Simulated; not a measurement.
# HfC: one candidate of a structure search

Aim: relax a trial structure of HfC and see where it ends.

Program: an electronic-structure code. Level of theory: DFT PBE, scalar-relativistic, plane waves, PAW. These are calculated values, not measurements.

### Step 1. The system as given

The structure is orthorhombic, space group Pmma (No. 51). Conventional cell: a = 4.662 Å, b = 2.801 Å, c = 5.053 Å, α = 90.00°, β = 90.00°, γ = 90.00°. Hf (site symmetry mm2) is surrounded by 4 Hf at 2.80 to 2.95 Å and 8 C at 2.82 to 2.91 Å. C (site symmetry mm2) has 4 C at 2.80 to 2.92 Å and 8 Hf at 2.82 to 2.91 Å as nearest neighbours.

As a file:

```
Hf C
1.0
     4.66160    0.00000    0.00000
     0.00000    2.80104    0.00000
     0.00000    0.00000    5.05260
Hf C
2 2
Direct
  0.25000 0.00000 0.17942
  0.75000 0.00000 0.82058
  0.25000 0.50000 0.67396
  0.75000 0.50000 0.32604
```

The cell is invented: species swapped into a database cell of NbPt (Pmma, No. 51), with Hf on the Nb sites and C on the Pt sites. The dimensions are guesses.

### Step 2. The guess as it stands, on a coarse mesh

File input.yaml:

```yaml
crystal:
  lattice:
    - [4.66160259, 0.0, 0.0]
    - [0.0, 2.80104384, 0.0]
    - [0.0, 0.0, 5.05259654]
  atoms:
    - { symbol: Hf, position: [0.25, 0.0, 0.17942269] }
    - { symbol: Hf, position: [0.75, 0.0, 0.82057731] }
    - { symbol: C, position: [0.25, 0.5, 0.67396353] }
    - { symbol: C, position: [0.75, 0.5, 0.32603647] }
basis:
  ecutwfc: 420
kpoints:
  mp_grid: { grid: [4, 6, 4] }
hamiltonian:
  xc: pbe
scf:
  occupations: { method: gaussian, width: 0.1 }
  lower_state_search: "off"
output:
  forces: true
  stress: true
  eigenvalues: true
```

On the command line:

```console
> dft run input.yaml --threads 1 --pin off --max-ram 2048MiB --backend cpu --events-out ev --progress --plain --runs-dir out
```

Log, cut to the lines that bear on the results:

```text
[...]
SCF converged after 8 iterations
Free energy (F): -31938.323468 eV
[...]
E sigma→0 (E₀):  -31938.315514 eV
Entropy (-TS):   -0.015909 eV (-3.977 meV/atom)
Fermi energy:    15.104231 eV
[...]
--- Forces (eV/Å), atoms counted from 1 ---
  atom   1  Hf     0.00000000     0.00000000     2.87658793
  atom   2  Hf    -0.00000000     0.00000000    -2.87658793
  atom   3  C      0.00000000     0.00000000     1.89238455
  atom   4  C     -0.00000000     0.00000000    -1.89238455
[...]
--- Stress (GPa, compression-positive) ---
      -17.866791       0.000000       0.000000
        0.000000     -14.066089       0.000000
        0.000000       0.000000     -38.973668
  P = ⅓ Tr σ = -23.6355 GPa (-236.355 kbar)
--- Band table (eV; the first three rows and the last of 36) ---
[...]
```

It took 5.2 s on 1 thread of Arm Neoverse V1, shared host; peak memory 0.35 GiB.

From the probe: pressure -23.6 GPa, largest force 2.88 eV/Å, gap on this mesh none (metal). A guess like this is first relaxed loosely on the coarse mesh.

### Step 3. Rough relaxation on the coarse mesh

input.yaml: that of step 2 with these lines changed.

```diff
@@ -23 +23,6 @@
   eigenvalues: true
+relax:
+  adjacent_minimum: "off"
+  f_tol: 0.04
+  max_steps: 70
+  cell: { stress_tol: 0.4 }
```

On the command line:

```console
> dft run input.yaml --threads 1 --pin off --max-ram 2048MiB --backend cpu --events-out ev --progress --plain --runs-dir out
```

Log:

```text
Warning: RAYON_NUM_THREADS=1 ignored (pool sized by the plan → 1); use --threads N
Engine: dft, aarch64-unknown-linux-gnu
Pseudopotentials: kind: paw
Pseudopotential: Hf, paw, valence charge 26, recommended cutoff 420 eV (normal), Hf.paw
Pseudopotential: C, paw, valence charge 4, recommended cutoff 420 eV (normal), C.paw
Functional definition: PBE
  parameter kappa = 0.804
  parameter beta = 0.06672455060314922
  exchange = pbe_x(kappa = kappa, mu = beta*pi^2/3)
  correlation = pbe_c(beta = beta)
Crystal: 4 atoms, lattice volume = 65.974 Å³
Basis set: ecut = 420 eV, 1287 PW (Γ), exchange–correlation on 64×40×72 points (8 copies of the dense FFT grid, shifted against one another)
Bands: 36, of which v1, the nominal top of the filled ones, is band 30 counted from 1 (29 counted from 0)
Symmetry: 8 space group operations
Space group: Pmma (ITA 51), of the structure as read, at distance tolerance 4.0e-5 Å
k-points: 36 of 96
Non-local potential: Hf, projectors of the file, l = 0: 3, l = 1: 2, l = 2: 2, l = 3: 3
Non-local potential: C, projectors of the file, l = 0: 2, l = 1: 2, l = 2: 1
PAW form: soft (Blöchl's): semilocal exchange-correlation on the pseudo side does not see the compensation charge
PAW one-centre angular grid: Hf, 590 points (default); XC on 64 Gauss nodes
PAW one-centre angular grid: C, 110 points (default); XC on 64 Gauss nodes
Initial density: superposition of atomic densities (neutral atoms: chi_scale 0, normalization atom), corrected by the library's trained network
Initial wavefunctions: pseudopotential atomic-orbital guess
Functional: x = pbe(κ = 0.804, μ = 0.2195149727645171), c = pbe(β = 0.06672455060314922)
SCF iter   1: F=—  HF=-31938.330982 eV  |F-HF|=—  |Δ(HF+E_count)|=         —  Δρ=8.17e-3  dr2=3.95e-2  ethr=1.77e-3  ⟨swp⟩=3.8  Hψ=3978  notcnv=0
preconditioner: auto → Kerker (q_TF=auto, 2.685 Å⁻¹)  [metal: Δε(μ)=0.040 eV  Ē_g=16.054 eV  σ=0.100 eV  W_gap=0.22  n_scr=20 (ndim 8)  ℏωp=34.2 eV  f_vac=0.000  D(μ)=2.65/eV (n_scr^D=22)]
SCF iter   2: F=—  HF=-31938.326192 eV  |F-HF|=—  |Δ(HF+E_count)|=   4.79e-3  Δρ=4.56e-3  dr2=1.38e-2  ethr=6.58e-5  ⟨swp⟩=1.0  Hψ=1584  notcnv=0
SCF iter   3: F=—  HF=-31938.323942 eV  |F-HF|=—  |Δ(HF+E_count)|=   2.25e-3  Δρ=1.32e-3  dr2=2.04e-3  ethr=2.30e-5  ⟨swp⟩=2.4  Hψ=1899  notcnv=0
SCF iter   4: F=—  HF=-31938.323447 eV  |F-HF|=—  |Δ(HF+E_count)|=   4.95e-4  Δρ=6.67e-4  dr2=2.98e-4  ethr=3.39e-6  ⟨swp⟩=2.0  Hψ=2043  notcnv=0
SCF iter   5: F=—  HF=-31938.323420 eV  |F-HF|=—  |Δ(HF+E_count)|=   2.77e-5  Δρ=1.86e-4  dr2=2.39e-5  ethr=4.97e-7  ⟨swp⟩=2.0  Hψ=2056  notcnv=0
SCF iter   6: F=—  HF=-31938.323468 eV  |F-HF|=—  |Δ(HF+E_count)|=   4.81e-5  Δρ=6.87e-5  dr2=3.33e-6  ethr=3.99e-8  ⟨swp⟩=2.0  Hψ=2073  notcnv=0  defer=2
SCF iter   7: F=—  HF=-31938.323468 eV  |F-HF|=—  |Δ(HF+E_count)|=   2.43e-7  Δρ=2.35e-5  dr2=2.61e-7  ethr=5.55e-9  ⟨swp⟩=2.8  Hψ=2363  notcnv=0  defer=2
SCF iter   8: F=-31938.323468 eV  HF=-31938.323468 eV  |F-HF|=3.06e-9  |Δ(HF+E_count)|=   7.23e-8  Δρ=4.51e-6  dr2=1.54e-8  ethr=1.67e-10  ⟨swp⟩=7.1  Hψ=5170  notcnv=0
SCF 1 converged in 8 iterations: F = -31938.323468 eV  dr2 = 1.54e-8
relax step   1: F+E_penalty+E_count = -31938.32346810 eV  Δ(F+E_penalty+E_count) = +0.000e0 eV  max|allowed force component| = 2.877e0 eV/Å  Δτ_max = 0.0000 Å  P = -23.636 GPa  Ω = 65.974 Å³  (8 SCF iters, dr2 threshold 1.00e-7 eV, accepted)
Crystal: 4 atoms, lattice volume = 60.362 Å³
Basis set: ecut = 420 eV, 1167 PW (Γ), exchange–correlation on 64×40×72 points (8 copies of the dense FFT grid, shifted against one another)
Initial density: handed on by an earlier stage of this run
Initial wavefunctions: those handed on with the density
iter 1 solved again at ethr=2.06e-3 eV; its pass at ethr=3.10e-3 eV (dr2=1.23e0 eV) is discarded
SCF iter   1: F=—  HF=-31940.692786 eV  |F-HF|=—  |Δ(HF+E_count)|=         —  Δρ=3.46e-2  dr2=1.24e0  ethr=2.06e-3  ⟨swp⟩=1.0  Hψ=6722  notcnv=0
preconditioner: auto → Kerker (q_TF=auto, 2.726 Å⁻¹)  [metal: Δε(μ)=0.045 eV  Ē_g=16.253 eV  σ=0.100 eV  W_gap=0.24  n_scr=20 (ndim 8)  ℏωp=35.8 eV  f_vac=0.000  D(μ)=2.30/eV (n_scr^D=12)]
SCF iter   2: F=—  HF=-31940.529226 eV  |F-HF|=—  |Δ(HF+E_count)|=   1.64e-1  Δρ=1.33e-2  dr2=1.20e-1  ethr=2.06e-3  ⟨swp⟩=2.3  Hψ=1742  notcnv=0
SCF iter   3: F=—  HF=-31940.508006 eV  |F-HF|=—  |Δ(HF+E_count)|=   2.12e-2  Δρ=7.52e-3  dr2=5.51e-2  ethr=2.00e-4  ⟨swp⟩=2.0  Hψ=2243  notcnv=0  defer=4
SCF iter   4: F=—  HF=-31940.496225 eV  |F-HF|=—  |Δ(HF+E_count)|=   1.18e-2  Δρ=3.15e-3  dr2=1.32e-2  ethr=9.18e-5  ⟨swp⟩=2.0  Hψ=2158  notcnv=0  defer=5
SCF iter   5: F=—  HF=-31940.492984 eV  |F-HF|=—  |Δ(HF+E_count)|=   3.24e-3  Δρ=1.49e-3  dr2=8.10e-4  ethr=2.21e-5  ⟨swp⟩=2.1  Hψ=2278  notcnv=0  defer=5
SCF iter   6: F=—  HF=-31940.492914 eV  |F-HF|=—  |Δ(HF+E_count)|=   6.94e-5  Δρ=6.11e-4  dr2=1.69e-4  ethr=1.35e-6  ⟨swp⟩=2.0  Hψ=2368  notcnv=0  defer=5
SCF iter   7: F=—  HF=-31940.492736 eV  |F-HF|=—  |Δ(HF+E_count)|=   1.78e-4  Δρ=1.84e-4  dr2=2.34e-5  ethr=2.82e-7  ⟨swp⟩=2.0  Hψ=2304  notcnv=0  defer=7
SCF iter   8: F=—  HF=-31940.492792 eV  |F-HF|=—  |Δ(HF+E_count)|=   5.63e-5  Δρ=4.37e-5  dr2=9.17e-7  ethr=3.90e-8  ⟨swp⟩=2.0  Hψ=2077  notcnv=0  defer=7
SCF iter   9: F=-31940.492792 eV  HF=-31940.492792 eV  |F-HF|=1.47e-8  |Δ(HF+E_count)|=   2.23e-7  Δρ=1.30e-5  dr2=5.74e-8  ethr=6.67e-10  ⟨swp⟩=8.4  Hψ=6539  notcnv=0
SCF 2 converged in 9 iterations: F = -31940.492792 eV  dr2 = 5.74e-8
relax step   2: F+E_penalty+E_count = -31940.49279186 eV  Δ(F+E_penalty+E_count) = -2.169e0 eV  max|allowed force component| = 2.542e0 eV/Å  Δτ_max = 0.1463 Å  P = -23.105 GPa  Ω = 60.362 Å³  energy of the carried Pulay correction = +6.711e-3 eV  (9 SCF iters, dr2 threshold 4.00e-7 eV, accepted)
Crystal: 4 atoms, lattice volume = 54.606 Å³
Basis set: ecut = 420 eV, 1081 PW (Γ), exchange–correlation on 64×40×72 points (8 copies of the dense FFT grid, shifted against one another)
iter 1 solved again at ethr=1.53e-3 eV; its pass at ethr=3.10e-3 eV (dr2=9.17e-1 eV) is discarded
SCF iter   1: F=—  HF=-31942.297547 eV  |F-HF|=—  |Δ(HF+E_count)|=         —  Δρ=3.27e-2  dr2=9.26e-1  ethr=1.53e-3  ⟨swp⟩=1.0  Hψ=6988  notcnv=0
preconditioner: auto → Kerker (q_TF=auto, 2.771 Å⁻¹)  [metal: Δε(μ)=0.005 eV  Ē_g=16.556 eV  σ=0.100 eV  W_gap=0.03  n_scr=20 (ndim 8)  ℏωp=37.6 eV  f_vac=0.000  D(μ)=2.56/eV (n_scr^D=22)]
SCF iter   2: F=—  HF=-31942.163212 eV  |F-HF|=—  |Δ(HF+E_count)|=   1.34e-1  Δρ=1.09e-2  dr2=8.19e-2  ethr=1.53e-3  ⟨swp⟩=2.7  Hψ=2058  notcnv=0
SCF iter   3: F=—  HF=-31942.143510 eV  |F-HF|=—  |Δ(HF+E_count)|=   1.97e-2  Δρ=6.47e-3  dr2=4.09e-2  ethr=1.37e-4  ⟨swp⟩=2.0  Hψ=2132  notcnv=0
SCF iter   4: F=—  HF=-31942.135500 eV  |F-HF|=—  |Δ(HF+E_count)|=   8.01e-3  Δρ=3.00e-3  dr2=1.21e-2  ethr=6.81e-5  ⟨swp⟩=2.8  Hψ=2380  notcnv=0
SCF iter   5: F=—  HF=-31942.132372 eV  |F-HF|=—  |Δ(HF+E_count)|=   3.13e-3  Δρ=9.92e-4  dr2=5.41e-4  ethr=2.01e-5  ⟨swp⟩=2.0  Hψ=1886  notcnv=0
SCF iter   6: F=—  HF=-31942.132267 eV  |F-HF|=—  |Δ(HF+E_count)|=   1.05e-4  Δρ=3.18e-4  dr2=4.23e-5  ethr=9.02e-7  ⟨swp⟩=2.1  Hψ=2382  notcnv=0
SCF iter   7: F=—  HF=-31942.132269 eV  |F-HF|=—  |Δ(HF+E_count)|=   1.38e-6  Δρ=8.40e-5  dr2=8.58e-6  ethr=7.06e-8  ⟨swp⟩=2.0  Hψ=2331  notcnv=0  defer=1
SCF iter   8: F=-31942.132266 eV  HF=-31942.132267 eV  |F-HF|=9.63e-8  |Δ(HF+E_count)|=   2.05e-6  Δρ=2.00e-5  dr2=2.74e-7  ethr=6.67e-10  ⟨swp⟩=7.5  Hψ=8139  notcnv=0
the search or the solves at the SCF's close seem to have found levels that the self-consistency loop had missed (the run counts 4). By its estimate they hold under 1e-12 electrons; where the run keeps them, the occupations were computed again with them
SCF 3 converged in 8 iterations: F = -31942.132266 eV  dr2 = 2.74e-7
relax step   3: F+E_penalty+E_count = -31942.13226641 eV  Δ(F+E_penalty+E_count) = -1.639e0 eV  max|allowed force component| = 1.575e0 eV/Å  Δτ_max = 0.1297 Å  P = -16.259 GPa  Ω = 54.606 Å³  energy of the carried Pulay correction = +1.425e-2 eV  (8 SCF iters, dr2 threshold 4.00e-7 eV, accepted)
[... from here on, the SCF cycles and remarks between the steps are left out ...]
relax step   4: F+E_penalty+E_count = -31942.88480212 eV  Δ(F+E_penalty+E_count) = -7.525e-1 eV  max|allowed force component| = 8.157e-1 eV/Å  Δτ_max = 0.1048 Å  P = +0.514 GPa  Ω = 49.013 Å³  energy of the carried Pulay correction = +2.229e-2 eV  (8 SCF iters, dr2 threshold 4.00e-7 eV, accepted)
relax step   5: F+E_penalty+E_count = -31943.02163777 eV  Δ(F+E_penalty+E_count) = -1.368e-1 eV  max|allowed force component| = 2.476e-1 eV/Å  Δτ_max = 0.0889 Å  P = +0.759 GPa  Ω = 49.018 Å³  energy of the carried Pulay correction = +2.229e-2 eV  (8 SCF iters, dr2 threshold 4.00e-7 eV, accepted)
relax step   6: F+E_penalty+E_count = -31943.32068929 eV  Δ(F+E_penalty+E_count) = -2.991e-1 eV  max|allowed force component| = 5.636e-1 eV/Å  Δτ_max = 0.0778 Å  P = +5.624 GPa  Ω = 48.944 Å³  energy of the carried Pulay correction = +2.240e-2 eV  (8 SCF iters, dr2 threshold 4.00e-7 eV, accepted)
relax step   7: F+E_penalty+E_count = -31943.93040228 eV  Δ(F+E_penalty+E_count) = -6.097e-1 eV  max|allowed force component| = 7.879e-1 eV/Å  Δτ_max = 0.0259 Å  P = +9.733 GPa  Ω = 49.088 Å³  energy of the carried Pulay correction = +2.218e-2 eV  (8 SCF iters, dr2 threshold 4.00e-7 eV, accepted)
relax step   8: F+E_penalty+E_count = -31944.34967916 eV  Δ(F+E_penalty+E_count) = -4.193e-1 eV  max|allowed force component| = 6.901e-1 eV/Å  Δτ_max = 0.0141 Å  P = +13.389 GPa  Ω = 49.533 Å³  energy of the carried Pulay correction = +2.151e-2 eV  (8 SCF iters, dr2 threshold 4.00e-7 eV, accepted)
relax step   9: F+E_penalty+E_count = -31944.40170684 eV  Δ(F+E_penalty+E_count) = -5.203e-2 eV  max|allowed force component| = 8.536e-1 eV/Å  Δτ_max = 0.1091 Å  P = -6.638 GPa  Ω = 53.817 Å³  energy of the carried Pulay correction = +1.534e-2 eV  (8 SCF iters, dr2 threshold 4.00e-7 eV, accepted)
relax step  10: F+E_penalty+E_count = -31944.56587073 eV  Δ(F+E_penalty+E_count) = -1.642e-1 eV  max|allowed force component| = 6.524e-3 eV/Å  Δτ_max = 0.0373 Å  P = +1.944 GPa  Ω = 53.217 Å³  energy of the carried Pulay correction = +1.617e-2 eV  (7 SCF iters, dr2 threshold 4.00e-7 eV, accepted)
relax step  11: F+E_penalty+E_count = -31944.56928502 eV  Δ(F+E_penalty+E_count) = -3.414e-3 eV  max|allowed force component| = 3.364e-3 eV/Å  Δτ_max = 0.0002 Å  P = +0.011 GPa  Ω = 53.963 Å³  energy of the carried Pulay correction = +1.513e-2 eV  (5 SCF iters, dr2 threshold 4.00e-7 eV, accepted)
Basis set: ecut = 420 eV, 1069 PW (Γ), exchange–correlation on 48×48×72 points (8 copies of the dense FFT grid, shifted against one another)
Initial wavefunctions: pseudopotential atomic-orbital guess (no wavefunctions were taken with the density)
iter 1 solved again at ethr=7.33e-8 eV; its pass at ethr=3.10e-3 eV (dr2=4.40e-5 eV) is discarded
SCF iter   1: F=—  HF=-31944.575415 eV  |F-HF|=—  |Δ(HF+E_count)|=         —  Δρ=5.07e-4  dr2=1.89e-5  ethr=7.33e-8  ⟨swp⟩=3.0  Hψ=7411  notcnv=0
preconditioner: auto → Resta (q_TF=auto, 2.777 Å⁻¹)  ε∞=6.2  [insulator: Δε(μ)=0.137 eV  Ē_g=16.592 eV  σ=0.100 eV  W_gap=0.61  n_scr=20 (ndim 8)  ℏωp=37.8 eV  f_vac=0.000  D(μ)=0.54/eV (n_scr^D=2)  ε∞_Penn≈6.2]
SCF iter   2: F=—  HF=-31944.575537 eV  |F-HF|=—  |Δ(HF+E_count)|=   1.22e-4  Δρ=2.86e-4  dr2=7.32e-6  ethr=3.15e-8  ⟨swp⟩=2.0  Hψ=2372  notcnv=0
SCF iter   3: F=—  HF=-31944.575556 eV  |F-HF|=—  |Δ(HF+E_count)|=   1.93e-5  Δρ=1.45e-4  dr2=1.54e-6  ethr=1.22e-8  ⟨swp⟩=2.0  Hψ=2090  notcnv=0
SCF iter   4: F=—  HF=-31944.575563 eV  |F-HF|=—  |Δ(HF+E_count)|=   6.19e-6  Δρ=2.46e-5  dr2=9.03e-8  ethr=2.57e-9  ⟨swp⟩=2.0  Hψ=2089  notcnv=0
SCF iter   5: F=—  HF=-31944.575563 eV  |F-HF|=—  |Δ(HF+E_count)|=   1.78e-7  Δρ=5.64e-6  dr2=8.63e-9  ethr=1.50e-10  ⟨swp⟩=2.0  Hψ=2375  notcnv=0
SCF iter   6: F=-31944.575563 eV  HF=-31944.575563 eV  |F-HF|=4.44e-10  |Δ(HF+E_count)|=   6.65e-9  Δρ=8.45e-7  dr2=1.61e-10  ethr=4.27e-12  ⟨swp⟩=4.2  Hψ=4717  notcnv=0
SCF 12 converged in 6 iterations: F = -31944.575563 eV  dr2 = 1.61e-10
relax step  12: F+E_penalty+E_count = -31944.57556287 eV  Δ(F+E_penalty+E_count) = -6.278e-3 eV  max|allowed force component| = 3.452e-3 eV/Å  Δτ_max = 0.0000 Å  P = +0.139 GPa  Ω = 53.963 Å³  stress off target by 3.02e-1 GPa  SCF on the basis re-selected at this cell (its energy is not comparable with the rows above)  (6 SCF iters)
basis re-selected at this cell: Δ(F+E_penalty+E_count) = -6.278e-3 eV, ΔP = +0.128 GPa vs the last step (what re-selecting the basis moved, of the pressure what is left beyond the Pulay correction that the steps carried, after the strain that the cell walked since its last selection, with what the two solves' SCF thresholds leave and, on support functions, any second-order correction that the steps lacked; it is no measure of the basis error at this ecutwfc). The dense FFT grid was sized anew with the basis: this SCF ran on 24×24×36 points, the steps before it on 32×20×36, so part of this shift can come from that change (see relax.cell in the input reference). This SCF's stress stands 3.02e-1 GPa from its target on what of the cell is left free (relax.cell.stress_tol is 4.00e-1 GPa) and its largest allowed force component is 3.45e-3 eV/Å (relax.f_tol is 4.00e-2 eV/Å): within both
SCF converged after 6 iterations
Free energy (F): -31944.575563 eV
Harris-Foulkes:  -31944.575563 eV  (|F-HF|=4.44e-10)
Internal energy: -31944.572843 eV  (E = F + TS)
E sigma→0 (E₀):  -31944.574203 eV
Entropy (-TS):   -0.002720 eV (-0.680 meV/atom)
Fermi energy:    19.203680 eV
--- Per-component energies (eV) ---
  E_band       = 131.633674
  E_kinetic    = 1018.797603
  E_local      = -10523.954185  (includes V_loc(G=0)·N_el)
  E_nonlocal   = -2433.464175
  E_hartree    = 4944.381278
  E_xc         = -696.017422
  E_vxc        = -651.376501  (∫ρ·V_xc dr)
  E_paw        = -14052.891289  (= ΣΔE_a)
  E_vpaw       = 2832.868337  (= ΣTr[D̂ρ^β])
  E_aug_tail   = 0.000008  (compensation charges beyond the density's cutoff)
  E_ewald      = -10201.424661
  E_smearing   = -0.002720  (= −TS)
  E_closure    = -0.000000  (closes the sum)
  Σ components = -31944.575563   (vs F -31944.575563, Δ=0.00e0)
--- Forces (eV/Å), atoms counted from 1 ---
  atom   1  Hf    -0.00000000     0.00000000     0.00345188
  atom   2  Hf     0.00000000    -0.00000000    -0.00345188
  atom   3  C      0.00000000    -0.00000000    -0.00093747
  atom   4  C     -0.00000000     0.00000000     0.00093747
  max |Σ_I F_I| component: 0.00e0 eV/Å
--- Stress (GPa, compression-positive) ---
       -0.141711       0.000000      -0.000000
        0.000000       0.302163       0.000000
       -0.000000       0.000000       0.256724
  P = ⅓ Tr σ = 0.1391 GPa (1.391 kbar)
--- Band table (eV; the first three rows and the last of 36) ---
  k-point 0: bands = ["-42.6656", "-42.6078", "-11.9766", "-11.2883", "-11.2418", "-11.0507", "-11.0446", "-10.9462", "6.6245", "7.3222", "7.3436", "7.3463", "7.3768", "7.3802", "7.4145", "7.4182", "7.4202", "7.4279", "7.4595", "7.5034", "7.5128", "7.5193", "7.5307", "8.6047", "15.0650", "17.1585", "17.9989", "18.5540", "19.1685", "19.3653", "19.8606", "19.9436", "20.0778", "20.1569", "21.0912", "22.7359"]
  k-point 1: bands = ["-42.6572", "-42.6163", "-11.8747", "-11.3556", "-11.2534", "-11.0811", "-11.0355", "-10.9616", "6.9138", "7.3304", "7.3482", "7.3533", "7.3782", "7.3806", "7.4059", "7.4083", "7.4103", "7.4325", "7.4549", "7.5047", "7.5114", "7.5200", "7.5281", "8.3288", "15.1862", "17.3175", "17.8718", "18.2786", "18.6486", "19.1094", "19.3223", "19.6403", "20.4335", "21.9775", "22.3565", "22.8741"]
  k-point 2: bands = ["-42.6369", "-42.6367", "-11.6218", "-11.6204", "-11.1683", "-11.1676", "-10.9988", "-10.9985", "7.3423", "7.3424", "7.3782", "7.3783", "7.3803", "7.3803", "7.3895", "7.3897", "7.4436", "7.4437", "7.5080", "7.5080", "7.5231", "7.5232", "7.6372", "7.6402", "15.9706", "15.9725", "18.1921", "18.1935", "18.8808", "18.8846", "19.3357", "19.3379", "21.9358", "21.9404", "23.2261", "23.2282"]
  k-point 35: bands = ["-42.5976", "-42.5976", "-11.7329", "-11.7329", "-11.5350", "-11.5350", "-11.1713", "-11.1713", "7.3407", "7.3407", "7.3612", "7.3612", "7.3761", "7.3761", "7.4223", "7.4223", "7.4459", "7.4459", "7.5237", "7.5237", "7.5484", "7.5484", "8.7528", "8.7528", "16.6539", "16.6539", "16.9907", "16.9907", "17.1619", "17.1619", "20.0316", "20.0316", "20.1461", "20.1461", "24.5431", "24.5431"]
--- Relaxed structure (11 steps of the walk, 11 accepted, 1 SCFs on fresh bases) ---
  F+E_penalty+E_count = -31944.57556287 eV   max|allowed force component| = 3.452e-3 eV/Å   (the final SCF, on the basis selected at the relaxed cell)
  cell:  # Å, volume = 53.9629 Å³
    - [3.356424467628731, 3.554996059791912e-33, -1.0498297119306446e-32]
    - [2.136110837904869e-33, 3.0943822199535544, -5.6406676813425455e-33]
    - [-1.7098578526963942e-32, -1.0174784700992457e-32, 5.195702361969596]
  atoms:
    - { symbol: Hf, position: [0.25, 0.0, 0.24992245156660936] }
    - { symbol: Hf, position: [0.7500000000000001, 1.0743371792802164e-36, 0.7500775484333908] }
    - { symbol: C, position: [0.25, 0.5000000000000001, 0.7501103929946062] }
    - { symbol: C, position: [0.7500000000000001, 0.5000000000000001, 0.24988960700539367] }
```

Wall time 73 s (1 thread of Arm Neoverse V1, shared host); peak memory 0.37 GiB.

Step by step:

```
step  E - E(step 1) (eV/cell)  largest force component (eV/Å)  pressure (GPa)  volume (Å³)
   1                   0.0000                          2.8766          -23.64        65.97
   2                  -2.1693                          2.5418          -23.10        60.36
   3                  -3.8088                          1.5754          -16.26        54.61
   4                  -4.5613                          0.8157            0.51        49.01
   5                  -4.6982                          0.2476            0.76        49.02
   6                  -4.9972                          0.5636            5.62        48.94
   7                  -5.6069                          0.7879            9.73        49.09
   8                  -6.0262                          0.6901           13.39        49.53
   9                  -6.0782                          0.8536           -6.64        53.82
  10                  -6.2424                          0.0065            1.94        53.22
  11                  -6.2458                          0.0034            0.01        53.96
  12                  -6.2521                          0.0035            0.14        53.96
```

Step 1 is the start. Step 12 repeats the geometry before it on a plane-wave basis chosen anew for that cell, so its energy need not be comparable with the rows above.

|  | before | after | change |
| --- | --- | --- | --- |
| a (Å) | 4.662 | 3.356 | -28.0 % |
| b (Å) | 2.801 | 3.094 | +10.5 % |
| c (Å) | 5.053 | 5.196 | +2.8 % |
| volume (Å³/atom) | 16.49 | 13.49 | -18.2 % |
| shortest distance (Å) | 2.801 | 2.283 | -18.5 % |
| space group (0.01 Å) | Pmma | Cmmm | changed |

The run keeps the 8 symmetry operations of the start, so it could not have lowered the symmetry.

(Continued in part 2 of 2.)
